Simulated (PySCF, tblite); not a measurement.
**CH₄F₃P₃: geometry, infrared bands and NMR shifts**

What infrared bands and NMR shifts should CH₄F₃P₃ (`FC(F)(F)P(P)P`) show?

Programs: tblite 0.8.0 and PySCF 2.14.0, with density-fitted response routines of our own. Each step states its level of theory. These are calculated values for one molecule in the gas phase, unless marked as measured. Atoms are numbered from 0 throughout.

**1. Starting geometry**

11 atoms, charge 0, multiplicity 1; geometry from: force field or distance geometry start.

Bonds of the start (Å): F0–C1 1.32, C1–F2 1.35, C1–F3 1.34, C1–P4 1.75, P4–P5 2.28, P4–P6 2.28, P5–H7 1.42, P5–H8 1.42, P6–H9 1.42, P6–H10 1.42.

**2. Optimising the geometry with GFN2-xTB**

The job: settings as JSON, then the geometry in Å.

```
{"job": {"kind": "relax", "xc": "GFN2-xTB", "basis": "xTB"}, "charge": 0, "multiplicity": 1}
F     -1.817800    -1.271500    -0.269100
C     -0.523500    -1.103900    -0.063300
F      0.186600    -2.203900    -0.374500
F     -0.259700    -0.688600     1.180700
P      0.004100     0.148800    -1.171100
P      2.121000     0.496500    -0.404200
P     -1.018200     1.962500    -0.233200
H      1.861700     0.389200     0.988500
H      2.617100    -0.828600    -0.541500
H     -2.355800     1.481500    -0.266600
H     -0.810100     1.620800     1.128300
```

Run with:

```sh
$ OMP_NUM_THREADS=1 python probes_run.py task.json out
```

This one command runs all jobs of the session in turn.

Standard output:

```text
step      E/eV     max force
  0    -705.16587    4.323
  1    -705.46809    2.074
  2    -705.69450    0.792
  3    -705.75246    0.583
  4    -705.79139    0.688
  5    -705.82566    0.501
  6    -705.85569    0.470
  7    -705.87723    0.377
  8    -705.89333    0.346
  9    -705.90386    0.233
 10    -705.91048    0.198
 11    -705.91632    0.259
 12    -705.92113    0.235
 13    -705.92339    0.099
 14    -705.92398    0.052
 15    -705.92426    0.051
 16    -705.92467    0.064
 17    -705.92523    0.063
 18    -705.92594    0.084
 19    -705.92688    0.104
 20    -705.92825    0.127
 21    -705.93016    0.186
 22    -705.93234    0.190
 23    -705.93416    0.131
 24    -705.93527    0.087
 25    -705.93618    0.085
 26    -705.93730    0.099
 27    -705.93822    0.100
 28    -705.93873    0.078
 29    -705.93897    0.054
 30    -705.93918    0.047
 31    -705.93945    0.063
 32    -705.93986    0.077
 33    -705.94064    0.146
 34    -705.94211    0.222
 35    -705.94443    0.253
 36    -705.94659    0.173
 37    -705.94766    0.076
 38    -705.94793    0.089
 39    -705.94858    0.087
 40    -705.94907    0.079
 41    -705.95095    0.091
 42    -705.95199    0.063
 43    -705.95272    0.078
 44    -705.95285    0.034
 45    -705.95305    0.040
 46    -705.95325    0.051
 47    -705.95358    0.070
 48    -705.95394    0.069
 49    -705.95435    0.057
 50    -705.95478    0.065
 51    -705.95571    0.064
 52    -705.94287    0.542
 53    -705.95656    0.095
 54    -705.95738    0.061
 55    -705.94574    0.556
 56    -705.95838    0.039
 57    -705.95918    0.044
 58    -705.94895    0.528
 59    -705.96026    0.039
 60    -705.96105    0.051
 61    -705.95000    0.551
 62    -705.96205    0.054
 63    -705.96278    0.067
 64    -705.95265    0.560
 65    -705.96393    0.077
 66    -705.96479    0.093
 67    -705.95590    0.570
 68    -705.96641    0.103
 69    -705.96758    0.118
 70    -705.95987    0.586
 71    -705.97006    0.125
 72    -705.97173    0.141
 73    -705.96561    0.596
 74    -705.97571    0.142
 75    -705.97813    0.155
 76    -705.97495    0.599
 77    -705.98475    0.147
 78    -705.98839    0.156
 79    -705.98983    0.614
 80    -705.99987    0.151
 81    -706.00609    0.158
 82    -706.01474    0.627
 83    -706.02859    0.172
 84    -706.04496    0.153
 85    -706.06158    0.684
 86    -706.08605    0.249
 87    -706.12676    0.318
 88    -706.11456    0.925
 89    -706.16102    0.111
 90    -706.17291    0.125
 91    -706.16255    0.619
 92    -706.18465    0.091
 93    -706.18871    0.112
 94    -706.19137    0.370
 95    -706.19661    0.120
 96    -706.19889    0.111
 97    -706.20286    0.150
 98    -706.20379    0.055
 99    -706.20410    0.051
100    -706.20453    0.040
101    -706.20497    0.047
102    -706.20541    0.049
103    -706.20574    0.054
104    -706.20609    0.046
105    -706.20647    0.041
106    -706.20680    0.036
107    -706.20699    0.026
108    -706.20709    0.020
109    -706.20714    0.013
110    -706.20717    0.008
```

Step by step: (not every step is listed)

```
step  energy from step 0 (eV)  largest force (eV/Å)
   0                   0.0000                4.3233
   1                  -0.3022                2.0742
   2                  -0.5286                0.7917
   3                  -0.5866                0.5830
   4                  -0.6255                0.6883
   5                  -0.6598                0.5015
   6                  -0.6898                0.4703
   7                  -0.7114                0.3768
   8                  -0.7275                0.3465
  17                  -0.7594                0.0630
  26                  -0.7714                0.0994
  35                  -0.7786                0.2527
  44                  -0.7870                0.0342
  53                  -0.7907                0.0951
  62                  -0.7962                0.0545
  71                  -0.8042                0.1253
  80                  -0.8340                0.1513
  89                  -0.9951                0.1107
  98                  -1.0379                0.0549
 105                  -1.0406                0.0406
 106                  -1.0409                0.0357
 107                  -1.0411                0.0263
 108                  -1.0412                0.0204
 109                  -1.0413                0.0135
 110                  -1.0413                0.0085
```

Distances of close pairs at the start and the end, largest changes first:

```
  bond  before (Å)  after (Å)  change (Å)
 C1–P4       1.754      1.872      +0.119
 P4–P6       2.283      2.173      -0.110
 P4–P5       2.278      2.173      -0.105
 P6–H9       1.422      1.396      -0.026
 P5–H8       1.422      1.396      -0.025
 P5–H7       1.421      1.397      -0.023
P6–H10       1.419      1.398      -0.021
 F0–C1       1.321      1.340      +0.019
```

The next job starts from the end point, and lists it.

**3. Harmonic vibrations with GFN2-xTB**

The job: settings as JSON, then the geometry in Å.

```
{"job": {"kind": "ir", "xc": "GFN2-xTB", "basis": "xTB"}, "charge": 0, "multiplicity": 1}
F     -1.851702    -1.487910     0.550941
C     -0.539151    -1.222975     0.604700
F      0.101505    -2.392458     0.474283
F     -0.289063    -0.787216     1.847923
P     -0.043897    -0.027678    -0.748551
P      1.964526     0.253132     0.031583
P     -1.045005     1.665512     0.175221
H      2.435652    -0.872472    -0.649488
H      2.298047     1.100377    -1.027101
H     -0.746014     2.479051    -0.919354
H     -2.279473     1.295307    -0.366122
```

Standard output:

```text
mode    cm-1     km/mol
  1      20.9      0.17
  2      97.8      0.24
  3     107.4      4.51
  4     113.7      4.98
  5     139.4     11.72
  6     144.2      3.50
  7     260.4      1.58
  8     267.6      0.07
  9     421.0     28.44
 10     465.2      8.67
 11     468.5      4.21
 12     489.8      4.27
 13     512.8      0.00
 14     676.2     12.47
 15     722.6      2.37
 16     756.7      0.56
 17     772.1      2.26
 18     814.1      1.12
 19    1045.3    207.26
 20    1052.9    147.21
 21    1083.3    235.52
 22    1090.8     21.97
 23    1101.4      7.54
 24    2241.6      4.65
 25    2247.4     66.26
 26    2289.2     28.43
 27    2299.0    102.74
```

The strongest bands and the atoms that carry them (share of the mass-weighted mode):

```
cm⁻¹  km/mol                                atoms
 421    28.4   P4 53 %, F3 20 %, F2 11 %, F0 11 %
1045   207.3                     C1 71 %, F3 19 %
1053   147.2            C1 71 %, F2 14 %, F0 14 %
1083   235.5            C1 67 %, F2 11 %, F0 10 %
1091    22.0  H10 24 %, H9 24 %, H8 24 %, H7 24 %
2247    66.3  H7 32 %, H8 27 %, H10 23 %, H9 15 %
2289    28.4  H9 29 %, H8 24 %, H7 23 %, H10 22 %
2299   102.7  H9 28 %, H8 28 %, H7 22 %, H10 19 %
```

**4. Chemical shifts: PBE0/pcSseg-1**

Same as in step 3 but for these lines:

```diff
@@ -1,2 +1,2 @@
-{"job": {"kind": "ir", "xc": "GFN2-xTB", "basis": "xTB"}, "charge": 0, "multiplicity": 1}
+{"job": {"kind": "nmr", "xc": "PBE0", "basis": "pcSseg-1"}, "charge": 0, "multiplicity": 1}
 F     -1.851702    -1.487910     0.550941
```

Method: GIAO PBE0/pcSseg-1 NMR shielding, non-relativistic, gas phase.

Standard output:

```text
coarse grid: 11696 points
cycle   1  E = -1363.1231913454  dE =  9.559e-01  |g| = 8.472e-01  |ddm| = 3.093e+00
cycle   2  E = -1362.9741329879  dE =  1.491e-01  |g| = 1.315e+00  |ddm| = 1.061e+00
cycle   3  E = -1363.2441601109  dE = -2.700e-01  |g| = 4.504e-02  |ddm| = 6.801e-01
cycle   4  E = -1363.2445255047  dE = -3.654e-04  |g| = 2.684e-02  |ddm| = 1.039e-01
cycle   5  E = -1363.2447540335  dE = -2.285e-04  |g| = 6.506e-03  |ddm| = 4.731e-02
cycle   6  E = -1363.2447635840  dE = -9.550e-06  |g| = 1.720e-03  |ddm| = 9.139e-03
final grid: 103288 points
cycle   7  E = -1363.3060283631  dE = -3.728e-05  |g| = 5.724e-03  |ddm| = 2.620e-02
cycle   8  E = -1363.3060241861  dE =  4.177e-06  |g| = 7.829e-03  |ddm| = 1.021e-02
cycle   9  E = -1363.3060347731  dE = -1.059e-05  |g| = 6.650e-04  |ddm| = 5.233e-03
cycle  10  E = -1363.3060348697  dE = -9.660e-08  |g| = 1.771e-04  |ddm| = 1.052e-03
cycle  11  E = -1363.3060348760  dE = -6.306e-09  |g| = 5.085e-05  |ddm| = 2.470e-04
cycle  12  E = -1363.3060348766  dE = -5.903e-10  |g| = 1.315e-05  |ddm| = 7.716e-05
converged SCF energy = -1363.3060348766

GIAO shielding tensors (ppm)
atom      isotropic    diamagn.    paramagn.     s11        s22        s33       span
  0 F      238.456     473.734    -235.278    150.238    240.788    324.342    174.104
  1 C       44.519     248.064    -203.545     36.168     39.581     57.808     21.640
  2 F      238.315     473.712    -235.397    150.395    240.686    323.864    173.468
  3 F      239.626     474.735    -235.109    149.712    242.796    326.370    176.658
  4 P      383.747     966.632    -582.885    284.551    345.245    521.443    236.891
  5 P      537.501     965.720    -428.219    470.896    546.058    595.549    124.653
  6 P      536.969     965.742    -428.772    469.709    546.173    595.027    125.318
  7 H       28.738      29.058      -0.320     22.911     26.459     36.844     13.933
  8 H       29.505      29.432       0.073     23.950     26.926     37.641     13.691
  9 H       29.483      29.450       0.033     23.919     26.843     37.688     13.769
 10 H       28.722      29.048      -0.326     22.922     26.546     36.699     13.777
```

Wall time 15 s (1 thread of Intel Xeon 6975P-C, shared host); peak memory 0.73 GiB.

The references, computed at this level on geometries of the same kind, shield at (ppm): 1H TMS 31.72, 13C TMS 186.9, 19F CFCl3 170.9, 31P H3PO4 318.4. Their shielding less the atom's gives the shift. The references are single molecules in the gas phase. Atoms listed in one row are averaged.

```
          atoms                           environment  σ (ppm)  δ (ppm)  δ scaled to CDCl3
             C1                            CF3 carbon     44.5    142.4              137.1
H7, H8, H9, H10  hydrogen on a phosphorus bonded to P    29.11     2.60                  –
     F0, F2, F3               fluorine of a CF3 group    238.8    -67.9                  –
             P4           phosphorus bonded to C, 2 P    383.7    -65.4                  –
         P5, P6           phosphorus bonded to P, 2 H    537.2   -218.9                  –
```

The scaled column applies a straight-line fit of computed shieldings to shifts measured in CDCl3, and one for carbons that bear F (root-mean-square error 0.16 ppm for H, 1.9 ppm for C).

Charges from the same density, by scheme (e):

```
     atoms  Mulliken    IAO  Hirshfeld  ESP fit
F0, F2, F3     -0.26  -0.28      -0.09    -0.18
        C1      0.61   0.62       0.20     0.64
        P4     -0.11   0.14       0.03    -0.29
    P5, P6     -0.01   0.03       0.03    -0.20
```

Mayer bond orders: F0–C1 0.99, C1–F2 0.99, C1–F3 0.98, C1–P4 0.88, P4–P5 0.97, P4–P6 0.97.

**5. Summary of results**

| quantity | value |
| --- | --- |
| strongest single infrared mode (GFN2-xTB) | 1083 cm⁻¹, 236 km/mol |
| zero-point energy (GFN2-xTB) | 31.0 kcal/mol |
| 13C shifts against TMS (PBE0/pcSseg-1) | 142.4 ppm |
| 1H shifts against TMS (PBE0/pcSseg-1) | 2.60 ppm |
| 19F shifts against CFCl3 (PBE0/pcSseg-1) | -67.9 ppm |
| 31P shifts against H3PO4 (PBE0/pcSseg-1) | -65.4, -218.9 ppm |

**Reading.** The optimisation took 110 steps and gained 1.041 eV; among the bonded pairs, C1–P4 changed most, from 1.754 to 1.872 Å. All 27 modes are real, so the xTB geometry is a minimum. The strongest single mode, at 1083 cm⁻¹, moves mainly C1. GFN2-xTB is a fitted tight-binding method: band positions and strengths are rough. Its intensities can rank the bands wrongly. At PBE0/pcSseg-1: The largest span, 237 ppm, is at P4, where the paramagnetic term is -583 ppm.
